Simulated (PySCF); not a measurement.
# C5H6F2: core binding energies at several levels of theory, part 4 of 4

PySCF 2.14.0. Atoms count from 0. Earlier steps stand in the parts before.

## 8. X-ray photoelectron lines: SCAN, X2C

Job settings and geometry (Å):

```
{"job": {"kind": "xps", "basis": "def2-TZVP"}, "charge": 0, "multiplicity": 1}
F      2.059196     0.504450     1.988700
C      1.773835    -0.172214     0.875199
C      0.651476     0.032559     0.200445
C     -0.580279     0.857965     0.470253
C     -1.329873    -0.148738    -0.419057
F     -2.211325     0.371054    -1.320111
C      0.012022    -0.643763    -0.986395
H      2.547696    -0.894228     0.598868
H     -0.539485     1.840415    -0.029840
H     -0.906336     0.992847     1.511528
H     -1.847133    -0.923009     0.170880
H      0.226074    -0.108905    -1.927501
H      0.158294    -1.723027    -1.138702
```

Method: delta-SCF UKS SCAN, def2-TZVP on the ionised atom, pcseg-1 elsewhere, spin-free X2C.

What it wrote:

```text
ground state, core basis on atom 0 (F), 145 functions
  cycle   1  E = -393.77067683  |g| = 6.48e-01
  cycle   2  E = -393.68058006  |g| = 9.95e-01
  cycle   3  E = -393.84217448  |g| = 1.11e-01
  cycle   4  E = -393.84472575  |g| = 3.72e-02
  cycle   5  E = -393.84506565  |g| = 9.89e-03
  cycle   6  E = -393.84507366  |g| = 7.49e-03
  cycle   7  E = -393.84508867  |g| = 1.44e-03
  cycle   8  E = -393.84508933  |g| = 6.66e-04
  cycle   9  E = -393.84508933  |g| = 1.73e-04
  E(ground) = -393.85143193 Eh
hole in F 1s of atom 0
  cycle   1  E = -367.47614024  |g| = 2.46e+00
  cycle   2  E = -365.68274397  |g| = 2.51e+00
  cycle   3  E = -367.31780545  |g| = 1.34e+00
  cycle   4  E = -368.29737431  |g| = 3.52e-01
  cycle   5  E = -368.32309088  |g| = 2.26e-01
  cycle   6  E = -368.34346552  |g| = 9.87e-02
  cycle   7  E = -368.34752884  |g| = 1.45e-02
  cycle   8  E = -368.34759243  |g| = 6.41e-03
  cycle   9  E = -368.34761171  |g| = 1.46e-03
  cycle  10  E = -368.34761225  |g| = 6.35e-04
  cycle  11  E = -368.34761264  |g| = 2.87e-04
  E(ion) = -368.35992792 Eh   <S^2> = 0.7562   hole on atom = 1.000   binding energy = 693.659 eV
ground state, core basis on atom 1 (C), 145 functions
  cycle   1  E = -393.80854988  |g| = 8.35e-02
  cycle   2  E = -393.80562461  |g| = 1.53e-01
  cycle   3  E = -393.80955728  |g| = 1.51e-02
  cycle   4  E = -393.80961457  |g| = 4.46e-03
  cycle   5  E = -393.80961964  |g| = 1.07e-03
  cycle   6  E = -393.80961978  |g| = 2.55e-04
  E(ground) = -393.81427443 Eh
hole in C 1s of atom 1
  cycle   1  E = -382.48717639  |g| = 1.47e+00
  cycle   2  E = -377.98912257  |g| = 2.89e+00
  cycle   3  E = -382.38567784  |g| = 1.24e+00
  cycle   4  E = -382.94742169  |g| = 5.00e-01
  cycle   5  E = -383.01026194  |g| = 3.05e-01
  cycle   6  E = -383.03917176  |g| = 1.20e-01
  cycle   7  E = -383.04515208  |g| = 2.88e-02
  cycle   8  E = -383.04555725  |g| = 7.12e-03
  cycle   9  E = -383.04560649  |g| = 3.80e-03
  cycle  10  E = -383.04562424  |g| = 3.21e-03
  cycle  11  E = -383.04563567  |g| = 1.21e-03
  cycle  12  E = -383.04563924  |g| = 5.83e-04
  cycle  13  E = -383.04563902  |g| = 3.23e-04
  E(ion) = -383.05058680 Eh   <S^2> = 0.7893   hole on atom = 1.000   binding energy = 292.895 eV
ground state, core basis on atom 2 (C), 145 functions
  cycle   1  E = -393.80873185  |g| = 2.82e-02
  cycle   2  E = -393.80828311  |g| = 4.96e-02
  cycle   3  E = -393.80891338  |g| = 1.05e-02
  cycle   4  E = -393.80893734  |g| = 3.00e-03
  cycle   5  E = -393.80893924  |g| = 1.16e-03
  cycle   6  E = -393.80893873  |g| = 3.61e-04
  E(ground) = -393.81409685 Eh
hole in C 1s of atom 2
  cycle   1  E = -382.54539703  |g| = 1.49e+00
  cycle   2  E = -381.46098684  |g| = 1.99e+00
  cycle   3  E = -382.93082028  |g| = 6.59e-01
  cycle   4  E = -383.06512348  |g| = 3.39e-01
  cycle   5  E = -383.10439313  |g| = 9.00e-02
  cycle   6  E = -383.10749489  |g| = 2.60e-02
  cycle   7  E = -383.10784533  |g| = 1.13e-02
  cycle   8  E = -383.10796069  |g| = 6.37e-03
  cycle   9  E = -383.10803255  |g| = 3.59e-03
  cycle  10  E = -383.10806724  |g| = 2.47e-03
  cycle  11  E = -383.10807459  |g| = 1.56e-03
  cycle  12  E = -383.10807628  |g| = 3.30e-04
  E(ion) = -383.11279618 Eh   <S^2> = 0.8066   hole on atom = 1.000   binding energy = 291.197 eV
ground state, core basis on atom 3 (C), 145 functions
  cycle   1  E = -393.80744423  |g| = 2.50e-02
  cycle   2  E = -393.80705843  |g| = 4.61e-02
  cycle   3  E = -393.80758137  |g| = 8.32e-03
  cycle   4  E = -393.80759846  |g| = 2.58e-03
  cycle   5  E = -393.80759839  |g| = 3.75e-04
  E(ground) = -393.81217325 Eh
hole in C 1s of atom 3
  cycle   1  E = -382.54688298  |g| = 1.48e+00
  cycle   2  E = -381.69187569  |g| = 1.83e+00
  cycle   3  E = -382.96172392  |g| = 5.47e-01
  cycle   4  E = -383.03354220  |g| = 3.74e-01
  cycle   5  E = -383.09523429  |g| = 7.28e-02
  cycle   6  E = -383.09715402  |g| = 3.90e-02
  cycle   7  E = -383.09771148  |g| = 9.60e-03
  cycle   8  E = -383.09775155  |g| = 3.12e-03
  cycle   9  E = -383.09776370  |g| = 1.40e-03
  cycle  10  E = -383.09776819  |g| = 8.25e-04
  cycle  11  E = -383.09777042  |g| = 6.35e-04
  cycle  12  E = -383.09777043  |g| = 3.57e-04
  E(ion) = -383.10127211 Eh   <S^2> = 0.7687   hole on atom = 1.000   binding energy = 291.458 eV
ground state, core basis on atom 4 (C), 145 functions
  cycle   1  E = -393.81144219  |g| = 2.61e-02
  cycle   2  E = -393.81130792  |g| = 3.63e-02
  cycle   3  E = -393.81157924  |g| = 5.74e-03
  cycle   4  E = -393.81158548  |g| = 3.31e-03
  cycle   5  E = -393.81158507  |g| = 9.93e-04
  cycle   6  E = -393.81158463  |g| = 3.84e-04
  E(ground) = -393.81569557 Eh
hole in C 1s of atom 4
  cycle   1  E = -382.48055289  |g| = 1.48e+00
  cycle   2  E = -379.37027416  |g| = 2.53e+00
  cycle   3  E = -382.55018230  |g| = 1.03e+00
  cycle   4  E = -382.93419050  |g| = 4.91e-01
  cycle   5  E = -383.01758912  |g| = 1.61e-01
  cycle   6  E = -383.02408015  |g| = 7.33e-02
  cycle   7  E = -383.02614914  |g| = 3.08e-02
  cycle   8  E = -383.02661336  |g| = 8.62e-03
  cycle   9  E = -383.02665446  |g| = 2.69e-03
  cycle  10  E = -383.02665966  |g| = 1.43e-03
  cycle  11  E = -383.02666195  |g| = 5.96e-04
  cycle  12  E = -383.02666160  |g| = 3.87e-04
  E(ion) = -383.03022882 Eh   <S^2> = 0.7714   hole on atom = 1.000   binding energy = 293.487 eV
ground state, core basis on atom 5 (F), 145 functions
  cycle   1  E = -393.84505529  |g| = 5.56e-02
  cycle   2  E = -393.84445514  |g| = 7.94e-02
  cycle   3  E = -393.84537720  |g| = 1.09e-02
  cycle   4  E = -393.84539033  |g| = 4.30e-03
  cycle   5  E = -393.84539408  |g| = 8.02e-04
  cycle   6  E = -393.84539443  |g| = 3.35e-04
  E(ground) = -393.85165508 Eh
hole in F 1s of atom 5
  cycle   1  E = -367.50036227  |g| = 2.46e+00
  cycle   2  E = -365.90454054  |g| = 2.34e+00
  cycle   3  E = -367.30070171  |g| = 1.38e+00
  cycle   4  E = -368.31749730  |g| = 3.56e-01
  cycle   5  E = -368.30978759  |g| = 3.16e-01
  cycle   6  E = -368.36079866  |g| = 1.03e-01
  cycle   7  E = -368.36561231  |g| = 2.93e-02
  cycle   8  E = -368.36591407  |g| = 1.11e-02
  cycle   9  E = -368.36594802  |g| = 4.21e-03
  cycle  10  E = -368.36595693  |g| = 5.72e-04
  cycle  11  E = -368.36595653  |g| = 2.07e-04
  E(ion) = -368.37786830 Eh   <S^2> = 0.7563   hole on atom = 1.000   binding energy = 693.177 eV
ground state, core basis on atom 6 (C), 145 functions
  cycle   1  E = -393.80641126  |g| = 6.24e-02
  cycle   2  E = -393.80520338  |g| = 1.06e-01
  cycle   3  E = -393.80699073  |g| = 9.53e-03
  cycle   4  E = -393.80700743  |g| = 4.82e-03
  cycle   5  E = -393.80701265  |g| = 8.99e-04
  cycle   6  E = -393.80701234  |g| = 3.33e-04
  E(ground) = -393.81191664 Eh
hole in C 1s of atom 6
  cycle   1  E = -382.54241855  |g| = 1.48e+00
  cycle   2  E = -381.67119137  |g| = 1.84e+00
  cycle   3  E = -382.95009476  |g| = 5.70e-01
  cycle   4  E = -383.02866125  |g| = 3.85e-01
  cycle   5  E = -383.09023870  |g| = 7.31e-02
  cycle   6  E = -383.09228977  |g| = 3.47e-02
  cycle   7  E = -383.09274950  |g| = 9.86e-03
  cycle   8  E = -383.09279077  |g| = 3.41e-03
  cycle   9  E = -383.09280263  |g| = 1.45e-03
  cycle  10  E = -383.09280635  |g| = 8.09e-04
  cycle  11  E = -383.09280886  |g| = 5.60e-04
  cycle  12  E = -383.09280898  |g| = 3.07e-04
  E(ion) = -383.09690462 Eh   <S^2> = 0.7690   hole on atom = 1.000   binding energy = 291.570 eV
```

Wall time 39 s (1 thread of AMD EPYC 7R43, shared host); peak memory 0.48 GiB.

The holes in one table. −ε is the ground-state orbital energy:

| hole | stands for | environment | ΔSCF (eV) | −ε (eV) | ⟨S²⟩ |
| --- | --- | --- | --- | --- | --- |
| F1s on F0 | F0 | vinylic fluorine | 693.66 | 667.2 | 0.756 |
| C1s on C1 | C1 | alkene CH bonded to F | 292.89 | 275.7 | 0.789 |
| C1s on C2 | C2 | fully substituted alkene carbon | 291.20 | 274.1 | 0.807 |
| C1s on C3 | C3 | allylic sp3 CH2 | 291.46 | 274.0 | 0.769 |
| C1s on C4 | C4 | sp3 CH bonded to F | 293.49 | 276.0 | 0.771 |
| F1s on F5 | F5 | fluorine on an sp3 carbon | 693.18 | 666.5 | 0.756 |
| C1s on C6 | C6 | allylic sp3 CH2 | 291.57 | 274.2 | 0.769 |

## 9. Core-electron binding energies: SCAN, non-relativistic

Settings changed since step 8:

```diff
@@ -1,2 +1,2 @@
-{"job": {"kind": "xps", "basis": "def2-TZVP"}, "charge": 0, "multiplicity": 1}
+{"job": {"kind": "xps", "x2c": false}, "charge": 0, "multiplicity": 1}
 F      2.059196     0.504450     1.988700
```

Level: delta-SCF UKS SCAN, pcX-2 on the ionised atom, pcseg-1 elsewhere, non-relativistic.

What it wrote:

```text
ground state, core basis on atom 0 (F), 159 functions
  cycle   1  E = -393.53502552  |g| = 6.47e-01
  cycle   2  E = -393.44770638  |g| = 9.89e-01
  cycle   3  E = -393.60499736  |g| = 1.11e-01
  cycle   4  E = -393.60738344  |g| = 4.26e-02
  cycle   5  E = -393.60782380  |g| = 1.18e-02
  cycle   6  E = -393.60783828  |g| = 8.79e-03
  cycle   7  E = -393.60785825  |g| = 1.52e-03
  cycle   8  E = -393.60785653  |g| = 7.52e-04
  cycle   9  E = -393.60785855  |g| = 1.80e-04
  E(ground) = -393.61448698 Eh
hole in F 1s of atom 0
  cycle   1  E = -367.26409405  |g| = 2.57e+00
  cycle   2  E = -365.44633627  |g| = 2.75e+00
  cycle   3  E = -367.20868155  |g| = 1.29e+00
  cycle   4  E = -368.09008435  |g| = 4.04e-01
  cycle   5  E = -368.13437869  |g| = 2.32e-01
  cycle   6  E = -368.15639939  |g| = 9.72e-02
  cycle   7  E = -368.16027903  |g| = 1.72e-02
  cycle   8  E = -368.16037345  |g| = 7.22e-03
  cycle   9  E = -368.16039745  |g| = 1.45e-03
  cycle  10  E = -368.16039751  |g| = 6.65e-04
  cycle  11  E = -368.16039920  |g| = 3.05e-04
  E(ion) = -368.17265541 Eh   <S^2> = 0.7568   hole on atom = 1.000   binding energy = 692.307 eV
ground state, core basis on atom 1 (C), 159 functions
  cycle   1  E = -393.57081139  |g| = 8.86e-02
  cycle   2  E = -393.56806512  |g| = 1.48e-01
  cycle   3  E = -393.57173029  |g| = 1.89e-02
  cycle   4  E = -393.57174856  |g| = 1.72e-02
  cycle   5  E = -393.57182098  |g| = 1.49e-03
  cycle   6  E = -393.57182043  |g| = 3.25e-04
  E(ground) = -393.57609084 Eh
hole in C 1s of atom 1
  cycle   1  E = -382.25017154  |g| = 1.50e+00
  cycle   2  E = -377.66027315  |g| = 3.07e+00
  cycle   3  E = -382.22796726  |g| = 1.19e+00
  cycle   4  E = -382.73821490  |g| = 4.87e-01
  cycle   5  E = -382.79261228  |g| = 2.93e-01
  cycle   6  E = -382.81995280  |g| = 1.10e-01
  cycle   7  E = -382.82484562  |g| = 2.75e-02
  cycle   8  E = -382.82519676  |g| = 8.16e-03
  cycle   9  E = -382.82524625  |g| = 3.63e-03
  cycle  10  E = -382.82525798  |g| = 2.90e-03
  cycle  11  E = -382.82526781  |g| = 1.02e-03
  cycle  12  E = -382.82527019  |g| = 5.06e-04
  cycle  13  E = -382.82527032  |g| = 3.17e-04
  E(ion) = -382.83029509 Eh   <S^2> = 0.7896   hole on atom = 1.000   binding energy = 292.408 eV
ground state, core basis on atom 2 (C), 159 functions
  cycle   1  E = -393.56998557  |g| = 4.57e-02
  cycle   2  E = -393.56960011  |g| = 4.65e-02
  cycle   3  E = -393.56993111  |g| = 2.94e-02
  cycle   4  E = -393.57014113  |g| = 7.05e-03
  cycle   5  E = -393.57015272  |g| = 1.28e-03
  cycle   6  E = -393.57015165  |g| = 4.09e-04
  E(ground) = -393.57492061 Eh
hole in C 1s of atom 2
  cycle   1  E = -382.30901396  |g| = 1.52e+00
  cycle   2  E = -381.17551827  |g| = 2.15e+00
  cycle   3  E = -382.75023681  |g| = 5.95e-01
  cycle   4  E = -382.83465635  |g| = 3.85e-01
  cycle   5  E = -382.88467619  |g| = 9.31e-02
  cycle   6  E = -382.88763087  |g| = 3.04e-02
  cycle   7  E = -382.88806050  |g| = 1.45e-02
  cycle   8  E = -382.88821537  |g| = 6.71e-03
  cycle   9  E = -382.88827302  |g| = 3.63e-03
  cycle  10  E = -382.88830715  |g| = 2.43e-03
  cycle  11  E = -382.88831294  |g| = 1.40e-03
  cycle  12  E = -382.88831354  |g| = 3.08e-04
  E(ion) = -382.89303319 Eh   <S^2> = 0.8082   hole on atom = 1.000   binding energy = 290.669 eV
ground state, core basis on atom 3 (C), 159 functions
  cycle   1  E = -393.56880259  |g| = 4.26e-02
  cycle   2  E = -393.56858414  |g| = 3.65e-02
  cycle   3  E = -393.56872867  |g| = 2.70e-02
  cycle   4  E = -393.56889560  |g| = 8.19e-03
  cycle   5  E = -393.56891174  |g| = 4.52e-04
  E(ground) = -393.57312230 Eh
hole in C 1s of atom 3
  cycle   1  E = -382.31030680  |g| = 1.51e+00
  cycle   2  E = -381.40675539  |g| = 1.98e+00
  cycle   3  E = -382.76900106  |g| = 4.97e-01
  cycle   4  E = -382.80947198  |g| = 3.85e-01
  cycle   5  E = -382.87423243  |g| = 7.77e-02
  cycle   6  E = -382.87626781  |g| = 3.85e-02
  cycle   7  E = -382.87679973  |g| = 1.12e-02
  cycle   8  E = -382.87684579  |g| = 4.43e-03
  cycle   9  E = -382.87685885  |g| = 1.47e-03
  cycle  10  E = -382.87686376  |g| = 9.81e-04
  cycle  11  E = -382.87686590  |g| = 7.09e-04
  cycle  12  E = -382.87686685  |g| = 3.89e-04
  E(ion) = -382.88035649 Eh   <S^2> = 0.7703   hole on atom = 1.000   binding energy = 290.965 eV
ground state, core basis on atom 4 (C), 159 functions
  cycle   1  E = -393.57320739  |g| = 4.29e-02
  cycle   2  E = -393.57314643  |g| = 2.72e-02
  cycle   3  E = -393.57323860  |g| = 1.87e-02
  cycle   4  E = -393.57330245  |g| = 4.34e-03
  cycle   5  E = -393.57330718  |g| = 9.56e-04
  cycle   6  E = -393.57330756  |g| = 4.88e-04
  E(ground) = -393.57708407 Eh
hole in C 1s of atom 4
  cycle   1  E = -382.24347302  |g| = 1.51e+00
  cycle   2  E = -379.04742084  |g| = 2.72e+00
  cycle   3  E = -382.39351091  |g| = 9.72e-01
  cycle   4  E = -382.72579501  |g| = 4.74e-01
  cycle   5  E = -382.79749833  |g| = 1.53e-01
  cycle   6  E = -382.80329359  |g| = 6.58e-02
  cycle   7  E = -382.80488742  |g| = 2.85e-02
  cycle   8  E = -382.80526243  |g| = 1.05e-02
  cycle   9  E = -382.80532068  |g| = 2.56e-03
  cycle  10  E = -382.80532393  |g| = 1.41e-03
  cycle  11  E = -382.80532699  |g| = 5.47e-04
  cycle  12  E = -382.80532731  |g| = 3.54e-04
  E(ion) = -382.80906950 Eh   <S^2> = 0.7729   hole on atom = 1.000   binding energy = 293.013 eV
ground state, core basis on atom 5 (F), 159 functions
  cycle   1  E = -393.60784483  |g| = 6.22e-02
  cycle   2  E = -393.60756816  |g| = 5.40e-02
  cycle   3  E = -393.60789890  |g| = 2.90e-02
  cycle   4  E = -393.60801150  |g| = 3.76e-03
  cycle   5  E = -393.60801517  |g| = 5.92e-04
  cycle   6  E = -393.60801540  |g| = 8.98e-05
  E(ground) = -393.61451644 Eh
hole in F 1s of atom 5
  cycle   1  E = -367.28801731  |g| = 2.57e+00
  cycle   2  E = -365.64985645  |g| = 2.60e+00
  cycle   3  E = -367.26348832  |g| = 1.28e+00
  cycle   4  E = -368.13275393  |g| = 3.43e-01
  cycle   5  E = -368.12817133  |g| = 3.02e-01
  cycle   6  E = -368.17430850  |g| = 9.46e-02
  cycle   7  E = -368.17839329  |g| = 2.56e-02
  cycle   8  E = -368.17863028  |g| = 7.90e-03
  cycle   9  E = -368.17864447  |g| = 3.53e-03
  cycle  10  E = -368.17865079  |g| = 5.39e-04
  cycle  11  E = -368.17865056  |g| = 1.75e-04
  E(ion) = -368.19052146 Eh   <S^2> = 0.7569   hole on atom = 1.000   binding energy = 691.822 eV
ground state, core basis on atom 6 (C), 159 functions
  cycle   1  E = -393.56779585  |g| = 7.34e-02
  cycle   2  E = -393.56655410  |g| = 1.07e-01
  cycle   3  E = -393.56836060  |g| = 1.57e-02
  cycle   4  E = -393.56836744  |g| = 1.32e-02
  cycle   5  E = -393.56841167  |g| = 1.82e-03
  cycle   6  E = -393.56841261  |g| = 3.74e-04
  E(ground) = -393.57294956 Eh
hole in C 1s of atom 6
  cycle   1  E = -382.30605152  |g| = 1.51e+00
  cycle   2  E = -381.38721384  |g| = 1.99e+00
  cycle   3  E = -382.75794638  |g| = 5.19e-01
  cycle   4  E = -382.80346505  |g| = 4.00e-01
  cycle   5  E = -382.86943340  |g| = 7.80e-02
  cycle   6  E = -382.87156329  |g| = 3.46e-02
  cycle   7  E = -382.87200277  |g| = 1.14e-02
  cycle   8  E = -382.87204769  |g| = 4.91e-03
  cycle   9  E = -382.87206441  |g| = 1.50e-03
  cycle  10  E = -382.87206809  |g| = 9.25e-04
  cycle  11  E = -382.87207072  |g| = 5.45e-04
  cycle  12  E = -382.87207096  |g| = 3.42e-04
  E(ion) = -382.87611277 Eh   <S^2> = 0.7707   hole on atom = 1.000   binding energy = 291.076 eV
```

It took 40 s on 1 thread of AMD EPYC 7R43, shared host; peak memory 0.58 GiB.

The holes in one table. −ε is the ground-state orbital energy:

| hole | stands for | environment | ΔSCF (eV) | −ε (eV) | ⟨S²⟩ |
| --- | --- | --- | --- | --- | --- |
| F1s on F0 | F0 | vinylic fluorine | 692.31 | 666.5 | 0.757 |
| C1s on C1 | C1 | alkene CH bonded to F | 292.41 | 275.8 | 0.790 |
| C1s on C2 | C2 | fully substituted alkene carbon | 290.67 | 274.1 | 0.808 |
| C1s on C3 | C3 | allylic sp3 CH2 | 290.96 | 274.0 | 0.770 |
| C1s on C4 | C4 | sp3 CH bonded to F | 293.01 | 276.0 | 0.773 |
| F1s on F5 | F5 | fluorine on an sp3 carbon | 691.82 | 665.9 | 0.757 |
| C1s on C6 | C6 | allylic sp3 CH2 | 291.08 | 274.1 | 0.771 |

## 10. Summary of results

What follows sums up all 4 parts.

```
                                                  quantity                                                     value
                          C1s binding energies, SCAN/pcX-2  C4 293.11, C1 292.51, C6 291.18, C3 291.07, C2 290.77 eV
                          F1s binding energies, SCAN/pcX-2                                   F0 692.95, F5 692.46 eV
                         C1s binding energies, B3LYP/pcX-2  C4 293.19, C1 292.62, C6 291.26, C3 291.16, C2 290.89 eV
                         F1s binding energies, B3LYP/pcX-2                                   F0 692.64, F5 692.15 eV
                          C1s binding energies, PBE0/pcX-2  C4 292.67, C1 292.07, C6 290.74, C3 290.64, C2 290.40 eV
                          F1s binding energies, PBE0/pcX-2                                   F0 692.08, F5 691.58 eV
                           C1s binding energies, PBE/pcX-2  C4 292.19, C1 291.57, C6 290.30, C3 290.20, C2 289.95 eV
                           F1s binding energies, PBE/pcX-2                                   F0 691.81, F5 691.32 eV
C1s binding energies, HF/pcX-2 (standing for 3 of 5 atoms)                        C4 293.10, C6 291.11, C3 290.98 eV
                            F1s binding energies, HF/pcX-2                                   F0 692.09, F5 691.55 eV
                          C1s binding energies, SCAN/pcX-1  C4 293.10, C1 292.56, C6 291.19, C3 291.07, C2 290.79 eV
                          F1s binding energies, SCAN/pcX-1                                   F0 693.07, F5 692.57 eV
                      C1s binding energies, SCAN/def2-TZVP  C4 293.49, C1 292.89, C6 291.57, C3 291.46, C2 291.20 eV
                      F1s binding energies, SCAN/def2-TZVP                                   F0 693.66, F5 693.18 eV
        C1s binding energies, SCAN/pcX-2, non-relativistic  C4 293.01, C1 292.41, C6 291.08, C3 290.96, C2 290.67 eV
        F1s binding energies, SCAN/pcX-2, non-relativistic                                   F0 692.31, F5 691.82 eV
```

**Reading.** Single values in the summary come from the first sound run of each kind (SCAN/pcX-2), which need not be the best level. At SCAN/pcX-2: C4 (sp3 CH bonded to F) binds its C1s electron 2.34 eV more tightly than C2 (fully substituted alkene carbon). At B3LYP/pcX-2: C4 (sp3 CH bonded to F) binds its C1s electron 2.30 eV more tightly than C2 (fully substituted alkene carbon). At SCAN/pcX-1: C4 (sp3 CH bonded to F) binds its C1s electron 2.32 eV more tightly than C2 (fully substituted alkene carbon). At SCAN/def2-TZVP: C4 (sp3 CH bonded to F) binds its C1s electron 2.29 eV more tightly than C2 (fully substituted alkene carbon).
